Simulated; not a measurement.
This script makes vertical energies of changing the electron count of C₂H₆FNSi, SMILES C=N[SiH2]CF with the DFT code, driven from Python.

Script `ip.py`:
```python
# -*- coding: utf-8 -*-
"""Vertical ionisation energy and electron affinity of C2H6FNSi."""

import dft
from ase import Atoms


def total_energy(molecule, charge=0, unpaired=0):
    calc = molecule.calculation().basis(gaussian="def2-SVPD").functional("PBE0", dispersion="d3bj")
    if charge:
        calc = calc.charge(charge)
    if unpaired:
        calc = calc.spin("collinear", total=unpaired)
    return calc.run().report["free_energy_ev"]


def main():
    atoms = Atoms(["C", "N", "Si", "C", "F", "H", "H", "H", "H", "H", "H"], positions=[
        (-1.1708, 1.3795, 0.5684),
        (-1.2012, 0.1778, 0.8906),
        (0.2981, -0.6357, 0.675),
        (0.7369, -0.8399, -1.1156),
        (0.7991, 0.3639, -1.7256),
        (-2.16, 2.0061, 0.6624),
        (-0.332, 1.998, 0.1639),
        (0.2839, -1.9304, 1.3731),
        (1.3796, 0.2013, 1.394),
        (1.5921, -1.4012, -1.2664),
        (-0.1602, -1.3763, -1.5992),
    ])
    molecule = dft.Crystal.molecule_from_ase(atoms)

    # delta-SCF style differences, no relaxation
    parent = total_energy(molecule, 0, 0)
    cation = total_energy(molecule, 1, 1)
    print(f"E(N)   = {parent:.5f} eV")
    print(f"E(N-1) = {cation:.5f} eV  (1 unpaired)")
    print(f"vertical ionisation energy {cation - parent:.3f} eV")
    anion = total_energy(molecule, -1, 1)
    print(f"E(N+1) = {anion:.5f} eV  (1 unpaired)")
    print(f"vertical electron affinity {parent - anion:.3f} eV" + ("" if anion < parent else " (unbound in this basis)"))
    print(f"fundamental gap IP - EA = {cation + anion - 2 * parent:.3f} eV")


if __name__ == "__main__":
    main()
```

What does it cost to change the electron count at this fixed geometry?

At this unrelaxed geometry removing an electron costs 9.54 eV and an added one is unbound in this basis (by 0.75 eV).

The output:

Output of `python ip.py`:
```text
E(N)   = -14238.14239 eV
E(N-1) = -14228.60490 eV  (1 unpaired)
vertical ionisation energy 9.537 eV
E(N+1) = -14237.39421 eV  (1 unpaired)
vertical electron affinity -0.748 eV (unbound in this basis)
fundamental gap IP - EA = 10.286 eV
```

What to keep in mind:
- Total energies depend on the basis set; only differences at equal settings carry meaning.
- The geometry is a force-field or estimated start, not a minimum of this method, and the basis set is short of its limit. All parts are taken at fixed geometry, without zero-point energy. At an unrelaxed start these energies can be a whole eV from those at the minimum, and a small affinity can change sign.
- A negative electron affinity means that the anion is unbound here; its size hangs on the basis and tends to about zero as the basis grows, and so does its part in any gap built on it.
- Timing: 45 s on 1 thread of Arm Neoverse V1, with other jobs on the host, peak memory 0.52 GiB.
